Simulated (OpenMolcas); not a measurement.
# A workflow on SnS (SMILES [S][Sn])

Aim: the energy (singlet SnS, HF/def2-TZVP), then the energy (singlet SnS, CASSCF(8,8)/def2-TZVP), then a single-point energy (singlet SnS, CASPT2(8,8)/def2-TZVP), then the energy (triplet SnS, CASPT2(8,8)/def2-TZVP) of SSn. 

The calculation is run with OpenMolcas 26.06.

## Step 1: The molecule

SnS: 2 atoms, total charge 0, spin state singlet. As SMILES, `[S][Sn]`. Geometry: the measured bond length.

Bond lengths: S1–Sn2 2.209 Å.

## Step 2: A single-point energy at HF/def2-TZVP (RICD fitting, core potential) (run 1)

geom.xyz

```xyz
2

S      0.000000     0.000000     0.000000
Sn     0.000000     0.000000     2.209026
```

step1.input

```
&gateway
coord=geom.xyz
basis=def2-TZVP
group=NoSym
ricd
&seward
&scf
prorbitals=1 1
```

Launch:

```console
$ export MOLCAS_MEM=1860
$ pymolcas step1.input > step1.log
```

The program printed:

```text
--- Start Module: gateway ---
[...]
--- Stop Module: gateway /rc=_RC_ALL_IS_WELL_ ---
--- Start Module: seward ---
[...]
      Basis functions           87
--- Stop Module: seward /rc=_RC_ALL_IS_WELL_ ---
[...]
--- Start Module: scf ---
[...]
       Convergence after  12 Iterations
[...]
::    Total SCF energy                               -610.9374256622
[...]
      Total spin, S                                     0.0000000000
[...]
      Total electronic charge=   38.000000
      Total            charge=   -0.000000
[...]
      Dipole Moment (debye):
      Origin of the operator (angstrom)=    0.0000    0.0000    1.7440
                   X=  6.8373E-16               Y= -2.3790E-15               Z=  4.1756E+00           Total=  4.1756E+00
      Quadrupole Moment (debye*angstrom):
[...]
--- Stop Module: scf /rc=_RC_ALL_IS_WELL_ ---
[...]
```

Wall time 4.2 s (1 thread of Arm Neoverse V1, shared host); peak memory 0.083 GiB.

## Step 3: The energy at CASSCF(8,8)/def2-TZVP (RICD fitting, core potential) (run 2)

geom.xyz is that of step 2.

step2.inp

```
&GATEWAY
 COORD
 geom.xyz
 BASIS
 def2-TZVP
 GROUP
 NoSym
 RICD

&SEWARD

&RASSCF
 FILEORB
 $CurrDir/step1.ScfOrb
 SPIN
 1
 NACTEL
 8 0 0
 INACTIVE
 15
 RAS2
 8
 ORBLISTING
 Nothing
 ORBAPPEAR
 Compact
```

Launch:

```console
$ export MOLCAS_MEM=1860
$ pymolcas step2.inp > step2.log
```

The program printed:

```text
--- Start Module: gateway ---
[...]
--- Stop Module: gateway /rc=_RC_ALL_IS_WELL_ ---
--- Start Module: seward ---
[...]
      Basis functions           87
--- Stop Module: seward /rc=_RC_ALL_IS_WELL_ ---
[...]
--- Start Module: rasscf ---
[...]
      Number of active orbitals                  8
[...]
      Spin quantum number                      0.0
[...]
      Active orbitals                            8
[...]
      Number of CSFs                          1764
[...]
      Number of root(s) required                 1
[...]
 ###    WARNING: Large orbital rotation.                                     ###
 ###############################################################################
      Molecular orbital  22 of symmetry 1 MO space 2  weight is    0.397938
[...]
      Convergence after 21 iterations
[...]
      printout of CI-coefficients larger than  0.05 for root  1
      energy=    -611.016072
      conf/sym  11111111     Coeff  Weight
             1  22220000  -0.95611 0.91414
            20  22200200   0.09328 0.00870
            29  22udud00  -0.09073 0.00823
            42  2u2d0ud0   0.05788 0.00335
            58  22022000   0.10810 0.01169
            71  2ud2u0d0  -0.05146 0.00265
[...]
      Natural orbitals and occupation numbers for root  1
      sym 1:   1.972104   1.955828   1.945592   1.946618   0.059498   0.071722   0.034337   0.014300
      ************************************************************************************************************************
      *                                                    Final results                                                     *
[...]
::    RASSCF root number  1 Total energy:   -611.01607215
[...]
      Total electronic charge=   38.000000
      Total            charge=   -0.000000
[...]
      Dipole Moment (debye):
      Origin of the operator (angstrom)=    0.0000    0.0000    1.7440
                   X= -2.9732E-14               Y=  4.5385E-15               Z=  2.9292E+00           Total=  2.9292E+00
      Quadrupole Moment (debye*angstrom):
[...]
--- Stop Module: rasscf /rc=_RC_ALL_IS_WELL_ ---
[...]
```

Run time: 8.4 s. Hardware: 1 thread of Arm Neoverse V1, shared host; peak memory 0.083 GiB.

Run 3 isn't shown in full; the table further down has it.

## Step 4: The triplet: a single-point energy at CASPT2(8,8)/def2-TZVP (RICD fitting, core potential, ipea shift 0.25 Eh, pt2 variant SS) (run 4)

step4.inp

```
&GATEWAY
  Coord
  2
  angstrom
  S        0.000000       0.000000       0.000000
  Sn       0.000000       0.000000       2.209026
  Basis=def2-TZVP
  Group=NoSym
  RICD

&SEWARD

&RASSCF
  FileOrb=$CurrDir/step2.RasOrb
  Spin=3
  Nactel=8 0 0
  Inactive=15
  Ras2=8
  OrbListing=Nothing
  OrbAppear=Compact

&CASPT2
  Imaginary=0.2
```

Launch:

```console
$ export MOLCAS_MEM=1860
$ pymolcas step4.inp > step4.log
```

The program printed:

```text
--- Start Module: gateway ---
[...]
--- Stop Module: gateway /rc=_RC_ALL_IS_WELL_ ---
[...]
      Basis functions           87
[...]
--- Start Module: rasscf ---
[...]
      Number of active orbitals                  8
[...]
      Spin quantum number                      1.0
[...]
      Active orbitals                            8
[...]
      Number of CSFs                          2352
[...]
      Number of root(s) required                 1
[...]
      Convergence after 16 iterations
[...]
      printout of CI-coefficients larger than  0.05 for root  1
      energy=    -610.910435
      conf/sym  11111111     Coeff  Weight
            10  2u220u00  -0.96621 0.93355
            16  u222000u   0.05004 0.00250
            53  u2d2uu00  -0.07370 0.00543
            67  ud220uu0  -0.07941 0.00631
           142  u2u2du00  -0.06008 0.00361
           461  2u022u00   0.09547 0.00911
[...]
      Natural orbitals and occupation numbers for root  1
      sym 1:   1.954844   1.009257   1.954804   1.975341   0.050605   1.004518   0.029138   0.021494
      ************************************************************************************************************************
      *                                                    Final results                                                     *
[...]
::    RASSCF root number  1 Total energy:   -610.91043505
[...]
      Total electronic charge=   38.000000
      Total            charge=   -0.000000
[...]
      Dipole Moment (debye):
      Origin of the operator (angstrom)=    0.0000    0.0000    1.7440
                   X=  3.0098E-13               Y=  2.1363E-10               Z=  2.7242E+00           Total=  2.7242E+00
      Quadrupole Moment (debye*angstrom):
[...]
--- Stop Module: rasscf /rc=_RC_ALL_IS_WELL_ ---
[...]
--- Start Module: caspt2 ---
[...]
      E2 (Variational):          -0.4548197503
      Total energy:            -611.3652548028
[...]
      Reference weight:           0.88605
[...]
::    CASPT2 Root  1     Total energy:   -611.36525480
[...]
--- Stop Module: caspt2 /rc=_RC_ALL_IS_WELL_ ---
[...]
```

Wall time 11 s (1 thread of Arm Neoverse V1, shared host); peak memory 0.083 GiB.

## Step 5: Overview of the runs

```csv
run,level,active rule,inactive,partner,energy (Eh),dipole moment (D) of the reference,wall time
1,"HF/def2-TZVP (RICD fitting, core potential)",–,–,base,-610.937426,4.18,4.2 s
2,"CASSCF(8,8)/def2-TZVP (RICD fitting, core potential)",frontier window,15,base,-611.016072,2.93,8.4 s
3,"CASPT2(8,8)/def2-TZVP (RICD fitting, core potential, ipea shift 0.25 Eh, pt2 variant SS)",frontier window,15,base,-611.476621,2.93,8.1 s
4,"CASPT2(8,8)/def2-TZVP (RICD fitting, core potential, ipea shift 0.25 Eh, pt2 variant SS)",frontier window,15,triplet,–,–,11 s
```

## Step 6: What came out

```
                                                    quantity          value
                  run 3, CASPT2(8,8)/def2-TZVP: total energy  -611.47662 Eh
run 3, CASPT2(8,8)/def2-TZVP: dipole moment (CASSCF density)         2.93 D
```

**Reading.** Below the HF energy at the same shape and in the same basis (def2-TZVP): CASSCF(8,8) -78.6 mEh; CASPT2(8,8) -539.2 mEh. Active-space methods hold only the correlation inside their space unless a perturbation or CI step follows. All runs together took 32 s, the longest 11 s. 1 of the 4 runs ended normally but are set aside, since settings or state are in doubt.
